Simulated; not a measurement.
# MoBrF3: what a guessed cell relaxes into, part 2 of 2

Aim: relax a trial structure of MoBrF3 and see where it ends.

DFT PBE, scalar-relativistic, plane waves, PAW. The steps go on from the part before.

### Step 4. Full relaxation

The end of the coarse run is made exact in the group found at a tolerance of 0.06 Å and reduced to its primitive cell.

input.yaml

```yaml
crystal:
  lattice:
    - [4.6024371718, 0.0, 0.0]
    - [0.0, 4.6024371718, 0.0]
    - [0.0, 0.0, 4.6024371718]
  atoms:
    - { symbol: Mo, position: [0.0, 0.0, 0.0], spin: 4.53 }
    - { symbol: Br, position: [0.5, 0.5, 0.5], spin: -0.59 }
    - { symbol: F, position: [0.5, 0.5, 0.0], spin: -0.16 }
    - { symbol: F, position: [0.5, 0.0, 0.5], spin: -0.16 }
    - { symbol: F, position: [0.0, 0.5, 0.5], spin: -0.16 }
basis:
  ecutwfc: 420
kpoints:
  mp_grid: { grid: [8, 8, 8] }
hamiltonian:
  xc: pbe
scf:
  occupations: { method: gaussian, width: 0.1 }
output:
  forces: true
  stress: true
  eigenvalues: true
  populations: true
  write_density: true
  write_potential: true
  elf: true
  volumetric_format: npy
magnetization:
  spin_polarized: true
relax:
  adjacent_minimum: "off"
  f_tol: 0.01
  max_steps: 80
  cell: { stress_tol: 0.05 }
```

The run is started by

```sh
> dft run input.yaml --threads 1 --pin off --max-ram 2560MiB --backend cpu --events-out ev --progress --plain --runs-dir out
```

What it wrote:

```text
Warning: RAYON_NUM_THREADS=1 ignored (pool sized by the plan → 1); use --threads N
Engine: dft, x86_64-unknown-linux-gnu
Pseudopotentials: kind: paw
Pseudopotential: Mo, paw, valence charge 14, recommended cutoff 420 eV (normal), Mo.paw
Pseudopotential: Br, paw, valence charge 7, recommended cutoff 420 eV (normal), Br.paw
Pseudopotential: F, paw, valence charge 7, recommended cutoff 420 eV (normal), F.paw
Functional definition: PBE
  parameter kappa = 0.804
  parameter beta = 0.06672455060314922
  exchange = pbe_x(kappa = kappa, mu = beta*pi^2/3)
  correlation = pbe_c(beta = beta)
Crystal: 5 atoms, lattice volume = 97.491 Å³
Basis set: ecut = 420 eV, 1935 PW (Γ), exchange–correlation on 64×64×64 points (8 copies of the dense FFT grid, shifted against one another)
Bands: 29, of which v1, the nominal top of the filled ones, is band 21 counted from 1 (20 counted from 0)
Symmetry: 48 space group operations
Space group: Pm-3m (ITA 221), of the structure as read, at distance tolerance 4.6e-5 Å
Magnetic group: BNS 221.92 (UNI 1594), of the structure as read, at distance tolerance 4.6e-5 Å
k-points: 35 of 512
Non-local potential: Mo, projectors of the file, l = 0: 3, l = 1: 2, l = 2: 2, l = 3: 1
Non-local potential: Br, projectors of the file, l = 0: 2, l = 1: 2, l = 2: 2
Non-local potential: F, projectors of the file, l = 0: 2, l = 1: 2, l = 2: 1
PAW form: soft (Blöchl's): semilocal exchange-correlation on the pseudo side does not see the compensation charge
PAW one-centre angular grid: Mo, 590 points (default); XC on 64 Gauss nodes
PAW one-centre angular grid: Br, 110 points (default); XC on 64 Gauss nodes
PAW one-centre angular grid: F, 110 points (default); XC on 64 Gauss nodes
Initial density: superposition of atomic densities (chi_scale 0.1, normalization cell, long waves kept (reshape's long-wave potential 0.13 eV rms))
Starting moments: Σ|m| = 5.6 μB on 5 of 5 sites
Initial wavefunctions: pseudopotential atomic-orbital guess
Functional: x = pbe(κ = 0.804, μ = 0.2195149727645171), c = pbe(β = 0.06672455060314922)
SCF iter   1: F=—  HF=-10157.979354 eV  |F-HF|=—  |Δ(HF+E_count)|=         —  Δρ=6.91e-2 (↑6.91e-2 ↓6.43e-2)  dr2=2.08e1  dr2_m=3.26e-1  M=4.535 μB ∫|m|=4.923 μB  β_m=0.30  ethr=3.10e-3  ⟨swp⟩=5.9  Hψ=8277  notcnv=0
Mixer restart at iter 1: flushing history
preconditioner: auto → Kerker (q_TF=auto, 2.371 Å⁻¹)  [metal: Δε(μ)=0.013 eV  Ē_g=9.567 eV  σ=0.100 eV  W_gap=0.07  n_scr=26 (ndim 8)  ℏωp=21.9 eV  f_vac=0.000  D(μ)=4.69/eV (n_scr^D=32)]
spin=Collinear: Kerker preconditioning applied to the charge; magnetization (m = ρ↑ − ρ↓) channel mixes plain (no charge-response kernel on spin).
SCF iter   2: F=—  HF=-10155.159152 eV  |F-HF|=—  |Δ(HF+E_count)|=    2.82e0  Δρ=3.93e-2 (↑3.93e-2 ↓2.25e-2)  dr2=6.04e0  dr2_m=1.70e-1  M=4.542 μB ∫|m|=5.429 μB  β_m=0.43  ethr=3.10e-3  ⟨swp⟩=2.9  Hψ=4592  notcnv=0  defer=88
SCF iter   3: F=—  HF=-10154.498157 eV  |F-HF|=—  |Δ(HF+E_count)|=   6.61e-1  Δρ=1.30e-2 (↑1.30e-2 ↓9.83e-3)  dr2=1.17e0  dr2_m=6.22e-3  M=4.392 μB ∫|m|=5.523 μB  β_m=0.67  ethr=3.10e-3  ⟨swp⟩=2.9  Hψ=4511  notcnv=0  defer=129
SCF iter   4: F=—  HF=-10154.621168 eV  |F-HF|=—  |Δ(HF+E_count)|=   1.23e-1  Δρ=9.47e-3 (↑9.47e-3 ↓4.40e-3)  dr2=1.25e-1  dr2_m=1.66e-2  M=4.258 μB ∫|m|=5.278 μB  β_m=0.80  ethr=2.80e-3  ⟨swp⟩=2.5  Hψ=3756  notcnv=0  defer=128
SCF iter   5: F=—  HF=-10154.749985 eV  |F-HF|=—  |Δ(HF+E_count)|=         —  Δρ=6.04e-3 (↑6.04e-3 ↓2.38e-3)  dr2=5.44e-2  dr2_m=7.87e-3  M=4.255 μB ∫|m|=5.107 μB  β_m=0.80  ethr=2.98e-4  ⟨swp⟩=2.0  Hψ=4361  notcnv=0  defer=131
Mixer restart at iter 5: flushing history
SCF iter   6: F=—  HF=-10154.780165 eV  |F-HF|=—  |Δ(HF+E_count)|=   3.02e-2  Δρ=2.34e-3 (↑2.34e-3 ↓1.97e-3)  dr2=1.87e-2  dr2_m=5.75e-4  M=4.257 μB ∫|m|=5.079 μB  β_m=0.85  ethr=1.30e-4  ⟨swp⟩=2.3  Hψ=3597  notcnv=0  defer=131
SCF iter   7: F=—  HF=-10154.779454 eV  |F-HF|=—  |Δ(HF+E_count)|=   7.11e-4  Δρ=8.26e-4 (↑8.26e-4 ↓7.35e-4)  dr2=5.20e-3  dr2_m=1.02e-4  M=4.259 μB ∫|m|=5.090 μB  β_m=0.92  ethr=4.46e-5  ⟨swp⟩=2.2  Hψ=3463  notcnv=0  defer=131
SCF iter   8: F=—  HF=-10154.777766 eV  |F-HF|=—  |Δ(HF+E_count)|=   1.69e-3  Δρ=1.42e-3 (↑1.42e-3 ↓4.72e-4)  dr2=2.38e-3  dr2_m=4.14e-4  M=4.261 μB ∫|m|=5.146 μB  β_m=0.96  ethr=1.24e-5  ⟨swp⟩=2.6  Hψ=3107  notcnv=0  defer=131
SCF iter   9: F=—  HF=-10154.779143 eV  |F-HF|=—  |Δ(HF+E_count)|=   1.38e-3  Δρ=4.18e-4 (↑4.18e-4 ↓1.39e-4)  dr2=2.34e-4  dr2_m=3.48e-5  M=4.260 μB ∫|m|=5.144 μB  β_m=0.98  ethr=5.66e-6  ⟨swp⟩=2.0  Hψ=2688  notcnv=0  defer=131
SCF iter  10: F=—  HF=-10154.779265 eV  |F-HF|=—  |Δ(HF+E_count)|=   1.22e-4  Δρ=6.94e-5 (↑6.94e-5 ↓3.83e-5)  dr2=9.28e-6  dr2_m=4.11e-7  M=4.259 μB ∫|m|=5.141 μB  β_m=0.99  ethr=5.57e-7  ⟨swp⟩=2.1  Hψ=2951  notcnv=0  defer=131
SCF iter  11: F=—  HF=-10154.779245 eV  |F-HF|=—  |Δ(HF+E_count)|=   2.00e-5  Δρ=9.81e-6 (↑9.81e-6 ↓7.83e-6)  dr2=5.41e-7  dr2_m=7.29e-9  M=4.259 μB ∫|m|=5.141 μB  β_m=0.99  ethr=2.21e-8  ⟨swp⟩=2.1  Hψ=3096  notcnv=0  defer=131
SCF iter  12: F=—  HF=-10154.779245 eV  |F-HF|=—  |Δ(HF+E_count)|=   1.16e-7  Δρ=6.07e-6 (↑6.07e-6 ↓4.96e-6)  dr2=1.20e-7  dr2_m=1.97e-9  M=4.259 μB ∫|m|=5.141 μB  β_m=1.00  ethr=1.29e-9  ⟨swp⟩=2.0  Hψ=2982  notcnv=0  defer=131
SCF iter  13: F=—  HF=-10154.779245 eV  |F-HF|=—  |Δ(HF+E_count)|=   6.02e-8  Δρ=1.83e-6 (↑1.83e-6 ↓1.35e-6)  dr2=9.74e-9  dr2_m=1.40e-10  M=4.259 μB ∫|m|=5.141 μB  β_m=1.00  ethr=2.86e-10  ⟨swp⟩=2.0  Hψ=2998  notcnv=0  defer=131
SCF iter  14: F=-10154.779245 eV  HF=-10154.779245 eV  |F-HF|=7.70e-9  |Δ(HF+E_count)|=   7.60e-9  Δρ=1.97e-6 (↑1.97e-6 ↓2.59e-7)  dr2=9.70e-9  dr2_m=8.45e-10  M=4.259 μB ∫|m|=5.141 μB  ethr=2.32e-11  ⟨swp⟩=11.3  Hψ=13197  notcnv=0
SCF 1 converged in 14 iterations: F = -10154.779245 eV  dr2 = 9.70e-9
relax step   1: F+E_penalty+E_count = -10154.77924527 eV  Δ(F+E_penalty+E_count) = +0.000e0 eV  max|allowed force component| = 1.439e-28 eV/Å  Δτ_max = 0.0000 Å  P = -0.520 GPa  Ω = 97.491 Å³  (14 SCF iters, dr2 threshold 1.00e-7 eV, accepted)
[... 16 lines left out ...]
relax step   2: F+E_penalty+E_count = -10154.78329196 eV  Δ(F+E_penalty+E_count) = -4.047e-3 eV  max|allowed force component| = 8.033e-30 eV/Å  Δτ_max = 0.0000 Å  P = -0.024 GPa  Ω = 96.501 Å³  energy of the carried Pulay correction = +2.355e-3 eV  (8 SCF iters, dr2 threshold 5.00e-7 eV, accepted)
[... 13 lines left out ...]
relax step   3: F+E_penalty+E_count = -10154.78101242 eV  Δ(F+E_penalty+E_count) = +2.280e-3 eV  max|allowed force component| = 1.137e-29 eV/Å  Δτ_max = 0.0000 Å  P = -0.072 GPa  Ω = 96.501 Å³  stress off target by 7.21e-2 GPa  SCF on the basis re-selected at this cell (its energy is not comparable with the rows above)  (9 SCF iters)
[... 13 lines left out ...]
relax step   4: F+E_penalty+E_count = -10154.78138551 eV  Δ(F+E_penalty+E_count) = -3.731e-4 eV  max|allowed force component| = 3.379e-30 eV/Å  Δτ_max = 0.0000 Å  P = -0.002 GPa  Ω = 96.359 Å³  energy of the carried Pulay correction = +3.403e-4 eV  (8 SCF iters, dr2 threshold 1.30e-8 eV, accepted)
[... 10 lines left out ...]
relax step   5: F+E_penalty+E_count = -10154.78108599 eV  Δ(F+E_penalty+E_count) = +2.995e-4 eV  max|allowed force component| = 1.004e-29 eV/Å  Δτ_max = 0.0000 Å  P = -0.005 GPa  Ω = 96.359 Å³  stress off target by 5.44e-3 GPa  SCF on the basis re-selected at this cell (its energy is not comparable with the rows above)  (7 SCF iters)
basis re-selected at this cell: Δ(F+E_penalty+E_count) = +2.995e-4 eV, ΔP = -0.004 GPa vs the last step (what re-selecting the basis moved, of the pressure what is left beyond the Pulay correction that the steps carried, after the strain that the cell walked since its last selection, with what the two solves' SCF thresholds leave and, on support functions, any second-order correction that the steps lacked; it is no measure of the basis error at this ecutwfc). This SCF's stress stands 5.44e-3 GPa from its target on what of the cell is left free (relax.cell.stress_tol is 5.00e-2 GPa) and its largest allowed force component is 1.00e-29 eV/Å (relax.f_tol is 1.00e-2 eV/Å): within both
SCF converged after 7 iterations
Magnetization: 4.2598 μB (23.1299 up, 18.8701 down)
Absolute magnetization: 5.1454 μB (∫|ρ↑−ρ↓|, with the PAW one-centre terms)
Spin contamination: 0.4702 ħ² per cell (⟨S²⟩ above its minimum at these occupations)
Per-site moments (μB) at R_I (Å): [(4.10287060248014, 1.3372289703189328), (-0.20977812308783142, 0.9455636729116218), (-0.04396987993068879, 0.9455636729116218), (-0.04396987993068887, 0.9455636729116218), (-0.043969879930688904, 0.9455636729116218)]
Free energy (F): -10154.781086 eV
Harris-Foulkes:  -10154.781086 eV  (|F-HF|=2.91e-11)
Internal energy: -10154.759237 eV  (E = F + TS)
E sigma→0 (E₀):  -10154.770162 eV
Entropy (-TS):   -0.021849 eV (-4.370 meV/atom)
Fermi energy:    4.741608 eV
--- Per-component energies (eV) ---
  E_band       = -374.432957
  E_kinetic    = 1185.859703
  E_local      = -3396.554374  (includes V_loc(G=0)·N_el)
  E_nonlocal   = 441.324374
  E_hartree    = 1189.380280
  E_xc         = -679.008826
  E_vxc        = -628.302498  (∫ρ·V_xc dr)
  E_paw        = -6051.066352  (= ΣΔE_a)
  E_vpaw       = -355.526833  (= ΣTr[D̂ρ^β])
  E_aug_tail   = 0.006169  (compensation charges beyond the density's cutoff)
  E_ewald      = -2844.700210
  E_smearing   = -0.021849  (= −TS)
  E_closure    = -0.000000  (closes the sum)
  Σ components = -10154.781086   (vs F -10154.781086, Δ=0.00e0)
--- Forces (eV/Å), atoms counted from 1 ---
  atom   1  Mo    -0.00000000    -0.00000000    -0.00000000
  atom   2  Br    -0.00000000     0.00000000    -0.00000000
  atom   3  F      0.00000000     0.00000000     0.00000000
  atom   4  F     -0.00000000     0.00000000    -0.00000000
  atom   5  F     -0.00000000    -0.00000000    -0.00000000
  max |Σ_I F_I| component: 1.29e-29 eV/Å
--- Stress (GPa, compression-positive) ---
       -0.005444       0.000000       0.000000
        0.000000      -0.005444       0.000000
        0.000000       0.000000      -0.005444
  P = ⅓ Tr σ = -0.0054 GPa (-0.054 kbar)
--- Band table (eV; the first three rows and the last of 70) ---
  k-point 0 ↑: bands = ["-56.2242", "-30.5036", "-30.5036", "-30.5036", "-18.1538", "-17.6530", "-17.6530", "-9.8448", "-2.0015", "-2.0015", "-2.0015", "1.0326", "1.0326", "1.0326", "1.0806", "1.0806", "1.0806", "4.0349", "4.0349", "4.4469", "4.4469", "4.4469", "4.6463", "6.1301", "6.1301", "6.1301", "12.9220", "12.9220", "12.9220"]
[... 3 lines left out ...]
--- Relaxed structure (3 steps of the walk, 3 accepted, 2 SCFs on fresh bases) ---
  F+E_penalty+E_count = -10154.78108599 eV   max|allowed force component| = 1.004e-29 eV/Å   (the final SCF, on the basis selected at the relaxed cell)
  cell:  # Å, volume = 96.3586 Å³
    - [4.584551141389682, -8.024708101613482e-35, -2.246918268451775e-34]
    - [-8.024708101613482e-35, 4.584551141389682, 3.209883240645393e-35]
    - [-9.62964972193618e-35, 3.209883240645393e-35, 4.584551141389682]
  atoms:
    - { symbol: Mo, position: [2.092293574574944e-35, 6.276880723719679e-35, 1.8133210979637255e-35] }
    - { symbol: Br, position: [0.5, 0.5, 0.5] }
    - { symbol: F, position: [0.5, 0.5, 4.1845871491333927e-36] }
    - { symbol: F, position: [0.5, -6.974311915259065e-36, 0.5] }
    - { symbol: F, position: [1.1158899064394839e-34, 0.5, 0.5] }
--- Löwdin populations: 5 sites ---
  site symbol       q [e]    m [muB]
     0     Mo     13.0517     4.6834
     1     Br      6.2561    -0.3188
     2      F      7.5088    -0.0424
     3      F      7.5088    -0.0424
     4      F      7.5088    -0.0424
  spilling = 0.003952 (of n_electrons = 42.000000)
```

Run time: 34 s. Hardware: 1 thread of Intel Xeon 6975P-C (Granite Rapids), shared host; peak memory 0.53 GiB.

The steps of the relaxation:

```csv
step,E - E(step 1) (eV/cell),largest force component (eV/Å),pressure (GPa),volume (Å³)
1,0.0000,0.0000,-0.52,97.49
2,-0.0040,0.0000,-0.02,96.50
3,-0.0018,0.0000,-0.07,96.50
4,-0.0021,0.0000,0.00,96.36
5,-0.0018,0.0000,-0.01,96.36
```

Step 1 is the start. Steps 3, 5 each repeat the geometry before them on a plane-wave basis chosen anew, so the energy can jump there without any move.

|  | before | after | change |
| --- | --- | --- | --- |
| a (Å) | 4.602 | 4.585 | -0.4 % |
| b (Å) | 4.602 | 4.585 | -0.4 % |
| c (Å) | 4.602 | 4.585 | -0.4 % |
| volume (Å³/atom) | 19.50 | 19.27 | -1.2 % |
| shortest distance (Å) | 2.301 | 2.292 | -0.4 % |
| space group (0.01 Å) | Pm-3m | Pm-3m | same |

The run keeps the 48 symmetry operations of the start, so it could not have lowered the symmetry.

By site:

| atom | moment in the atom's sphere (μB) | Löwdin electrons |
| --- | --- | --- |
| Mo1 | 4.10 | 13.05 |
| Br2 | -0.21 | 6.26 |
| F3 | -0.04 | 7.51 |
| F4 | -0.04 | 7.51 |
| F5 | -0.04 | 7.51 |

The Löwdin counts miss 0.17 of the 42 electrons, which the atomic orbitals do not span, so they are no charges.

Density in a lattice plane of the grid's cell (edges 4.58 and 4.58 Å, at 0.500 of the third edge), which holds Br and F.

Values in e/Å³, 12 rows by 12 columns:
```
 0.02  0.02  0.03  0.10  0.51  2.77  5.43  2.77  0.51  0.10  0.03  0.02
 0.03  0.03  0.03  0.06  0.19  0.54  0.85  0.54  0.19  0.06  0.03  0.03
 0.12  0.10  0.06  0.07  0.17  0.34  0.44  0.34  0.17  0.07  0.06  0.10
 0.86  0.51  0.19  0.17  0.42  0.81  0.98  0.81  0.42  0.17  0.19  0.51
 6.46  2.77  0.54  0.34  0.81  1.05  0.80  1.05  0.81  0.34  0.54  2.77
12.83  5.43  0.85  0.44  0.98  0.80  0.24  0.80  0.98  0.44  0.85  5.43
 6.46  2.77  0.54  0.34  0.81  1.05  0.80  1.05  0.81  0.34  0.54  2.77
 0.86  0.51  0.19  0.17  0.42  0.81  0.98  0.81  0.42  0.17  0.19  0.51
 0.12  0.10  0.06  0.07  0.17  0.34  0.44  0.34  0.17  0.07  0.06  0.10
 0.03  0.03  0.03  0.06  0.19  0.54  0.85  0.54  0.19  0.06  0.03  0.03
 0.02  0.02  0.03  0.10  0.51  2.77  5.43  2.77  0.51  0.10  0.03  0.02
 0.02  0.02  0.03  0.12  0.86  6.46 12.83  6.46  0.86  0.12  0.03  0.02
```
Columns run along the first of these edges and rows up along the second, over one cell in 12 and 12 even steps from the bottom left corner. Atoms in the plane (fractional): Br at (0.50, 0.50), F at (0.50, 0.00), F at (0.00, 0.50).

ELF in the same plane.

Ten even steps from '0' (0.00) to '9' (0.85):
```
000001368998789986310000
000000246888888864200000
000000013567776531000000
110000001223332210000001
432100012334443321000123
775310146788888764101357
998521268999999986212589
999742379975457997324799
789852479730003797425898
678852489620002698425887
789852479730003797425898
999742379975457997324799
998521268999999986212589
775310146788888764101357
432100012334443321000123
110000001223332210000001
000000013567776531000000
000000246888888864200000
000001368998789986310000
000001479997679997410000
```
Columns run along the first of these edges and rows up along the second, over one cell in 24 and 20 even steps from the bottom left corner. Atoms in the plane (fractional): Br at (0.50, 0.50), F at (0.50, 0.00), F at (0.00, 0.50).

Both are smooth fields of the valence electrons: close to the nuclei they are not physical.

Spin density (up less down) in a lattice plane of the grid's cell (edges 4.58 and 4.58 Å, at 0.500 of the third edge), which holds Br and F.

Values in e/Å³, 12 rows by 12 columns:
```
 0.01  0.01  0.00  0.00  0.00 -0.03 -0.13 -0.03  0.00  0.00  0.00  0.01
 0.00  0.00  0.00  0.00  0.00  0.00 -0.01  0.00  0.00  0.00  0.00  0.00
 0.00  0.00  0.00  0.00 -0.01 -0.01 -0.01 -0.01 -0.01  0.00  0.00  0.00
 0.00  0.00  0.00 -0.01 -0.02 -0.04 -0.05 -0.04 -0.02 -0.01  0.00  0.00
 0.01 -0.03  0.00 -0.01 -0.04 -0.06 -0.04 -0.06 -0.04 -0.01  0.00 -0.03
-0.06 -0.13 -0.01 -0.01 -0.05 -0.04  0.01 -0.04 -0.05 -0.01 -0.01 -0.13
 0.01 -0.03  0.00 -0.01 -0.04 -0.06 -0.04 -0.06 -0.04 -0.01  0.00 -0.03
 0.00  0.00  0.00 -0.01 -0.02 -0.04 -0.05 -0.04 -0.02 -0.01  0.00  0.00
 0.00  0.00  0.00  0.00 -0.01 -0.01 -0.01 -0.01 -0.01  0.00  0.00  0.00
 0.00  0.00  0.00  0.00  0.00  0.00 -0.01  0.00  0.00  0.00  0.00  0.00
 0.01  0.01  0.00  0.00  0.00 -0.03 -0.13 -0.03  0.00  0.00  0.00  0.01
 0.01  0.01  0.00  0.00  0.00  0.01 -0.06  0.01  0.00  0.00  0.00  0.01
```
Columns run along the first of these edges and rows up along the second, over one cell in 12 and 12 even steps from the bottom left corner. Atoms in the plane (fractional): Br at (0.50, 0.50), F at (0.50, 0.00), F at (0.00, 0.50).

The highest ELF values outside the cores: 0.86 in the shell around Br, 0.9 Å from Br; 0.84 beside F, off the lines to its neighbours, 0.6 Å from F.

### Step 5. What came out

The summary covers parts 1 to 2. Changes of volume or cell count from the first structure of part 1.

| quantity | value |
| --- | --- |
| symmetry at the end (tolerance 0.05 Å) | space group Pm-3m (No. 221) |
| conventional cell | a = 4.585 Å, b = 4.585 Å, c = 4.585 Å, α = 90.00°, β = 90.00°, γ = 90.00° |
| volume | 19.27 Å³/atom |
| energy over the elements (uncorrected; H, N, O, F and Cl as molecules) | +0.24 eV/atom |
| gap on the mesh | none (metal) |
| total moment | 4.26 μB/cell |

What this shows: The space group Pm-3m (No. 221) is kept, and the volume per atom grows by 35.2 % from the first guess. The formation energy is positive, so the separate elements lie lower. No finished test with a distortion of lower symmetry is shown, so the end may be a saddle point. Other magnetic orders were not searched.
